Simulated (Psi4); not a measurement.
# H4Sb2 (Sb2H4): B2PLYP/def2-SVP (core potential, density fitting for correlation)

Aim: the vertical ionisation energy of H4Sb2 (Sb2H4) at B2PLYP/def2-SVP (core potential, density fitting for correlation), from 2 runs. 

The calculation is run with Psi4 1.11.

### 1 Starting point

H4Sb2 has 6 atoms, charge 0, and is taken as a singlet. The shape comes from GFN2-xTB, which is rough for such elements, and wasn't checked as a minimum.

Bond lengths: Sb1–Sb2 2.758 Å, Sb1–H3 1.697 Å, Sb1–H4 1.695 Å, Sb2–H5 1.697 Å, Sb2–H6 1.696 Å. Angles: Sb1–Sb2–H5 89.3°, Sb1–Sb2–H6 89.4°, Sb2–Sb1–H3 89.3°, Sb2–Sb1–H4 89.2°, H5–Sb2–H6 87.3°, H3–Sb1–H4 87.3°.

### 2 A single-point energy at B2PLYP/def2-SVP (core potential, density fitting for correlation)

The input, calc.inp:

```
memory 1600 mb

molecule molecule1 {
  0 1
  Sb     0.342520    -0.714290     1.130240
  Sb    -0.331940     0.717660    -1.128840
  H      1.807650    -1.148340     0.392500
  H     -0.331070    -2.100670     0.424960
  H      0.320110     2.112090    -0.415160
  H     -1.807270     1.133560    -0.403710
  symmetry c1
}

set basis def2-SVP
set puream true
set e_convergence 1e-09
set d_convergence 1e-08
set scf_type pk
set dft_radial_points 99
set dft_spherical_points 590
set num_frozen_docc 8

e_tot, wfn = energy("b2plyp", return_wfn=True)
print_variables()
```

Launch:

```
$ psi4 -i calc.inp -o calc.out -n 1
```

calc.out:

```text
Psi4 1.11 release

   => Loading Basis Set <=

    Name: DEF2-SVP
    Role: ORBITAL
    Keyword: BASIS

    !!!  WARNING: ECP capability is in beta. Please check occupations closely.  !!!

         ---------------------------------------------------------
                                   SCF
                              RKS Reference
                        1 Threads,   1525 MiB Core
         ---------------------------------------------------------

  ==> Geometry <==

    Molecular point group: c1
    Full point group: C1

    Geometry (in Angstrom), charge = 0, multiplicity = 1:

       Center              X                  Y                   Z               Mass
    ------------   -----------------  -----------------  -----------------  -----------------
         SB           0.337360119210    -0.715933594706     1.129557259038   120.903812000000
         SB          -0.337099880790     0.716016405294    -1.129522740962   120.903812000000
         H            1.802490119210    -1.149983594706     0.391817259038     1.007825032230
         H           -0.336229880790    -2.102313594706     0.424277259038     1.007825032230
         H            0.314950119210     2.110446405294    -0.415842740962     1.007825032230
         H           -1.812429880790     1.131916405294    -0.404392740962     1.007825032230

[... 140 lines left out ...]
                        Total Energy        Delta E     RMS |[F,P]|
[... 4 lines left out ...]
   @RKS iter   3:  -482.22353676320068   -3.44162e-02   1.87680e-04 ADIIS/DIIS
[... 3 lines left out ...]
   @RKS iter   7:  -482.22375847456982   -2.90104e-08   4.45806e-07 DIIS
[... 3 lines left out ...]
  Energy and wave function converged.
[... 37 lines left out ...]
    One-Electron Energy =               -1134.0949655913441347
[... 3 lines left out ...]
    VV10 Nonlocal Energy =                  0.0000000000000000
[... 17 lines left out ...]
 Dipole Z            :          0.0072056           -0.0063250            0.0008806
[... 42 lines left out ...]
	 Opposite-Spin Energy      =      -0.2426796789278444 [Eh]
[... 8 lines left out ...]
	 SCS Opposite-Spin Energy  =      -0.2912156147134133 [Eh]
[... 8 lines left out ...]
    @Final double-hybrid DFT total energy =  -482.3086376003572013
[... 24 lines left out ...]
  "SCF TOTAL ENERGY"                       =>    -482.223758475852
[... 5 lines left out ...]
  Array Variable Map:
  ----------------------------------------------------------------------------
  "CURRENT DIPOLE"                         =>       0.000101946006 ... 0.000880603647 1 by 3
  "SCF DIPOLE"                             =>       0.000101946006 ... 0.000880603647 1 by 3
  "SCF TOTAL ENERGIES"                     =>    -478.598588534321 ... -482.223758475852 1 by 11

    Psi4 run time: 0:00:05.65
```

Run time: 6.6 s. Hardware: 1 thread of Intel Xeon 6975P-C (Granite Rapids), shared host; peak memory 0.85 GiB.

### 3 The doublet cation at the same level

The input, run_ase.py:

```python
import numpy as np
from ase.calculators.psi4 import Psi4
from ase import Atoms

atoms = Atoms(['Sb', 'Sb', 'H', 'H', 'H', 'H'], positions=[
    [0.342520, -0.714290, 1.130240],
    [-0.331940, 0.717660, -1.128840],
    [1.807650, -1.148340, 0.392500],
    [-0.331070, -2.100670, 0.424960],
    [0.320110, 2.112090, -0.415160],
    [-1.807270, 1.133560, -0.403710],
])
calc = Psi4(atoms=atoms, method='b2plyp', basis='def2-SVP', memory='1600MB', num_threads=1, charge=1, multiplicity=2, label='calc', reference='uks')
calc.psi4.set_options({'puream': True, 'e_convergence': 1e-09, 'd_convergence': 1e-08, 'scf_type': 'pk', 'dft_radial_points': 99, 'dft_spherical_points': 590, 'num_frozen_docc': 8, 'maxiter': 200})
atoms.calc = calc

print(f'energy: {atoms.get_potential_energy():.6f} eV')
```

Launch:

```
$ python run_ase.py
```

calc.dat:

```text
=> Loading Basis Set <=

    Name: DEF2-SVP
    Role: ORBITAL
    Keyword: BASIS

    !!!  WARNING: ECP capability is in beta. Please check occupations closely.  !!!

         ---------------------------------------------------------
                                   SCF
                              UKS Reference
                        1 Threads,   1525 MiB Core
         ---------------------------------------------------------

  ==> Geometry <==

    Molecular point group: c1
    Full point group: C1

    Geometry (in Angstrom), charge = 1, multiplicity = 2:

       Center              X                  Y                   Z               Mass
    ------------   -----------------  -----------------  -----------------  -----------------
         SB           0.337360119210    -0.715933594706     1.129557259038   120.903812000000
         SB          -0.337099880790     0.716016405294    -1.129522740962   120.903812000000
         H            1.802490119210    -1.149983594706     0.391817259038     1.007825032230
         H           -0.336229880790    -2.102313594706     0.424277259038     1.007825032230
         H            0.314950119210     2.110446405294    -0.415842740962     1.007825032230
         H           -1.812429880790     1.131916405294    -0.404392740962     1.007825032230

  Running in c1 symmetry.

[... 138 lines left out ...]
                        Total Energy        Delta E     RMS |[F,P]|
[... 3 lines left out ...]
   @UKS iter   2:  -481.90146190761948   -4.79282e-02   2.32017e-03 DIIS/ADIIS
[... 2 lines left out ...]
   @UKS iter   5:  -481.91658182426977   -1.55372e-04   3.95437e-05 DIIS
[... 2 lines left out ...]
   @UKS iter   8:  -481.91665017518096   -9.83685e-07   2.37660e-06 DIIS
[... 2 lines left out ...]
   @UKS iter  11:  -481.91665028636095   -3.41225e-09   1.36522e-07 DIIS
[... 2 lines left out ...]
   @UKS iter  14:  -481.91665028674970   -2.04636e-12   3.02732e-09 DIIS
[... 10 lines left out ...]
   @S^2 Expected:                7.500000000E-01
[... 2 lines left out ...]
   @S   Observed:                5.000000000E-01
[... 48 lines left out ...]
    Nuclear Repulsion Energy =            146.2875336752354372
[... 2 lines left out ...]
    DFT Exchange-Correlation Energy =     -19.2373067551985848
[... 2 lines left out ...]
    Total Energy =                       -481.9166502867497002
[... 25 lines left out ...]
 Dipole Z            :          0.0053883           -0.0063250           -0.0009367
[... 19 lines left out ...]
	 --------------------------------------------------------
	                 NBF =    72, NAUX =   284
	 --------------------------------------------------------
	   CLASS    FOCC     OCC    AOCC    AVIR     VIR    FVIR
	   ALPHA       8      25      17      47      47       0
	    BETA       8      24      16      48      48       0
	 --------------------------------------------------------

	-----------------------------------------------------------
	 ==================> DF-MP2 Energies <====================
	-----------------------------------------------------------
	 Reference Energy          =    -481.9166502867497002 [Eh]
	 Singles Energy            =      -0.0000000000000000 [Eh]
	 Same-Spin Energy          =      -0.0639388999845202 [Eh]
	 Opposite-Spin Energy      =      -0.2243589625295245 [Eh]
	 Correlation Energy        =      -0.2882978625140447 [Eh]
	 Total Energy              =    -482.2049481492637710 [Eh]
	-----------------------------------------------------------
	 ================> DF-SCS-MP2 Energies <==================
	-----------------------------------------------------------
	 SCS Same-Spin Scale       =       0.3333333333333333 [-]
	 SCS Opposite-Spin Scale   =       1.2000000000000000 [-]
	 SCS Same-Spin Energy      =      -0.0213129666615067 [Eh]
	 SCS Opposite-Spin Energy  =      -0.2692307550354294 [Eh]
	 SCS Correlation Energy    =      -0.2905437216969361 [Eh]
	 SCS Total Energy          =    -482.2071940084466632 [Eh]
	-----------------------------------------------------------

    B2PLYP Energy Summary
    ---------------------
    DFT Reference Energy                  =  -481.9166502867497002
    Scaled MP2 Correlation                =    -0.0778404228787921
    @Final double-hybrid DFT total energy =  -481.9944907096285078

	total time  =          1 seconds =       0.02 minutes
```

Standard output:

```text
energy: -13115.738148 eV
```

Wall time 12 s (1 thread of Intel Xeon 6975P-C (Granite Rapids), shared host); peak memory 0.86 GiB.

### 4 Outcome

Level: B2PLYP/def2-SVP (core potential, density fitting for correlation), 8 core orbitals frozen.

| quantity | value |
| --- | --- |
| singlet H4Sb2: total energy | -482.30864 Eh |
| singlet H4Sb2: HOMO energy (SCF part's orbitals) | -7.35 eV |
| singlet H4Sb2: LUMO energy (SCF part's orbitals) | 0.14 eV |
| singlet H4Sb2: HOMO–LUMO gap (SCF part's orbitals) | 7.48 eV |
| doublet cation: total energy | -481.99449 Eh |
| doublet cation: HOMO energy (SCF part's orbitals) (highest over α and β) | -13.87 eV |
| doublet cation: LUMO energy (SCF part's orbitals) (lowest over α and β) | -9.37 eV |
| doublet cation: ⟨S²⟩ | 0.775 |
| vertical ionisation energy (to the doublet cation) | 8.548 eV |

What this shows: The vertical ionisation energy comes to 8.55 eV (197 kcal/mol). −ε(HOMO) before ionisation, 7.35 eV, is 1.20 eV below this ionisation energy.
